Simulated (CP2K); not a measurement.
**GaHClOF (SMILES [OH][Ga]([F])[Cl]) at GFN2-xTB**

What is the vertical electron affinity of GaHClOF at GFN2-xTB? 

Program for the calculation: CP2K 2026.2.

5 further runs of the same task are left out: 1 that didn't finish, 4 set aside as unsound or not needed. Runs told in other sessions of the task aren't counted.

## Step 1: The system as given

GaHClOF has 5 atoms, charge 0, and is taken as a singlet. SMILES: `[OH][Ga]([F])[Cl]`. Geometry: relaxed at PBE0-D4/def2-TZVP. This is one conformer, not always the lowest.

Bond lengths: O1–Ga2 1.761 Å, Ga2–F3 1.733 Å, Ga2–Cl4 2.115 Å, O1–H5 0.961 Å. Angles: O1–Ga2–F3 117.4°, O1–Ga2–Cl4 124.1°, F3–Ga2–Cl4 118.5°, Ga2–O1–H5 113.2°.

## Step 2: The energy at GFN2-xTB

File molecule.xyz:

```xyz
5

O     -0.411400    -1.212900     0.567400
Ga     0.024700     0.194000    -0.397200
F     -0.341800     0.143700    -2.089800
Cl     0.960300     1.923100     0.382300
H     -0.182000    -1.121400     1.495800
```

File run.inp:

```
&GLOBAL
 PROJECT_NAME run
 RUN_TYPE ENERGY
 PRINT_LEVEL MEDIUM
&END

&FORCE_EVAL
 METHOD Quickstep
 &DFT
  &QS
   METHOD XTB
   EPS_DEFAULT 1.0E-10
   &XTB
    GFN_TYPE TBLITE
    &TBLITE
     METHOD GFN2
    &END
    CHECK_ATOMIC_CHARGES F
   &END
  &END
  &POISSON
   PERIODIC NONE
   POISSON_SOLVER ANALYTIC
  &END
  &SCF
   SCF_GUESS ATOMIC
   EPS_SCF 1.0E-06
   MAX_SCF 150
   ADDED_MOS 4
   &DIAGONALIZATION
    ALGORITHM STANDARD
   &END
   &MIXING
    METHOD DIRECT_P_MIXING
    ALPHA 0.4
   &END
  &END
  &PRINT
   &MOMENTS
    PERIODIC F
    REFERENCE COM
    MAX_MOMENT 1
   &END
   &MO ON
    ENERGIES T
    OCCUPATION_NUMBERS T
    NDIGITS 6
    &EACH
     QS_SCF 0
    &END
    ADD_LAST NUMERIC
   &END
   &HIRSHFELD OFF
   &END
  &END
 &END
 &SUBSYS
  &CELL
   ABC 17.4 19.1 19.6
   PERIODIC NONE
  &END
  &TOPOLOGY
   COORD_FILE_NAME molecule.xyz
   COORD_FILE_FORMAT XYZ
   &CENTER_COORDINATES
   &END
  &END
 &END
&END
```

Launch:

```
OMP_NUM_THREADS=1 cp2k.psmp -i run.inp -o run.out
```

Log:

```text
CP2K| version string:                                       CP2K version 2026.2
[...]
 GLOBAL| Method name                                                        CP2K
[...]
 GLOBAL| Run type                                                         ENERGY
[...]
                             - Atoms:                                          5
[...]
                             - Spherical basis functions:                     27
[...]
 Number of electrons:                                                         24
[...]
  *** SCF run converged in    19 steps ***
[...]
  Fermi energy:                                                -0.36809599258559
[...]
 TB_DIPOLE| Moment [Debye]          0.86453653       0.52945879       3.08693646
 TB_DIPOLE| Derivative [a.u.]       0.00000000       0.00000000       0.00000000
[...]
 ENERGY| Total FORCE_EVAL ( QS ) energy [hartree]            -15.203228258344593
[...]
```

Wall time 0.95 s (1 thread of Intel Xeon 6975P-C (Granite Rapids), shared host); peak memory 0.18 GiB.

## Step 3: The doublet anion, same level

molecule.xyz is that of step 2.

File calc.inp:

```
&GLOBAL
  PROJECT calc
  RUN_TYPE ENERGY
  PRINT_LEVEL MEDIUM
&END GLOBAL

&FORCE_EVAL
  METHOD Quickstep
  &DFT
    CHARGE -1
    MULTIPLICITY 2
    UKS T
    # Quickstep
    &QS
      METHOD XTB
      EPS_DEFAULT 1.0E-10
      &XTB
        GFN_TYPE TBLITE
        &TBLITE
          METHOD GFN2
        &END TBLITE
        CHECK_ATOMIC_CHARGES F
      &END XTB
    &END QS
    # cluster boundary conditions
    &POISSON
      PERIODIC NONE
      POISSON_SOLVER ANALYTIC
    &END POISSON
    &SCF
      SCF_GUESS ATOMIC
      EPS_SCF 1.0E-06
      MAX_SCF 150
      ADDED_MOS 4
      &DIAGONALIZATION
        ALGORITHM STANDARD
      &END DIAGONALIZATION
      &MIXING
        METHOD DIRECT_P_MIXING
        ALPHA 0.4
      &END MIXING
      &SMEAR ON
        METHOD FERMI_DIRAC
        ELECTRONIC_TEMPERATURE [K] 300
        FIXED_MAGNETIC_MOMENT 1.0
      &END SMEAR
    &END SCF
    &PRINT
      &MOMENTS
        PERIODIC F
        REFERENCE COM
        MAX_MOMENT 1
      &END MOMENTS
      &MO ON
        ENERGIES T
        OCCUPATION_NUMBERS T
        NDIGITS 6
        &EACH
          QS_SCF 0
        &END EACH
        ADD_LAST NUMERIC
      &END MO
      &HIRSHFELD OFF
      &END HIRSHFELD
    &END PRINT
  &END DFT
  &SUBSYS
    # box in angstrom
    &CELL
      ABC 17.4 19.1 19.6
      PERIODIC NONE
    &END CELL
    &TOPOLOGY
      COORD_FILE_NAME molecule.xyz
      COORD_FILE_FORMAT XYZ
      &CENTER_COORDINATES
      &END CENTER_COORDINATES
    &END TOPOLOGY
  &END SUBSYS
&END FORCE_EVAL
```

Launch:

```
OMP_NUM_THREADS=1 cp2k.psmp -i calc.inp -o calc.out
```

Log:

```text
CP2K| version string:                                       CP2K version 2026.2
[...]
 GLOBAL| Method name                                                        CP2K
[...]
 GLOBAL| Run type                                                         ENERGY
[...]
                             - Atoms:                                          5
[...]
                             - Spherical basis functions:                     27
[...]
 Number of electrons:                                                         13
[...]
  *** SCF run converged in    16 steps ***
[...]
  Fermi energy:                                                -0.03898325424862
[...]
 TB_DIPOLE| Moment [Debye]          0.56506497       0.41466906       1.86714887
 TB_DIPOLE| Derivative [a.u.]       0.00000000       0.00000000       0.00000000
[...]
 ENERGY| Total FORCE_EVAL ( QS ) energy [hartree]            -15.418834278880906
[...]
```

Run time: 0.93 s. Hardware: 1 thread of Intel Xeon 6975P-C (Granite Rapids), shared host; peak memory 0.18 GiB.

## Step 4: What came out

Level: GFN2-xTB.

| quantity | value |
| --- | --- |
| singlet GaHClOF: total energy | -15.20323 Eh |
| singlet GaHClOF: dipole moment (from atomic charges alone) | 3.25 D |
| singlet GaHClOF: HOMO energy | -13.03 eV |
| singlet GaHClOF: LUMO energy | -9.12 eV |
| singlet GaHClOF: HOMO–LUMO gap | 3.91 eV |
| singlet GaHClOF: dispersion energy | -6.32 kJ/mol |
| doublet anion: total energy | -15.41883 Eh |
| doublet anion: HOMO energy (highest over α and β) | -2.59 eV |
| doublet anion: LUMO energy (lowest over α and β) | -2.27 eV |
| doublet anion: dispersion energy | -7.06 kJ/mol |
| vertical electron affinity (to the doublet anion) | 5.867 eV |

In words: At fixed nuclei the extra electron is bound by 5.87 eV (566 kJ/mol). A minimal valence basis can't be trusted even for the sign of an electron affinity. xTB total energies overstate such differences by several eV unless an empirical shift is taken off; none is applied here. The dipole (singlet GaHClOF) comes from point charges on the atoms alone, without atomic dipoles, so it is partial.
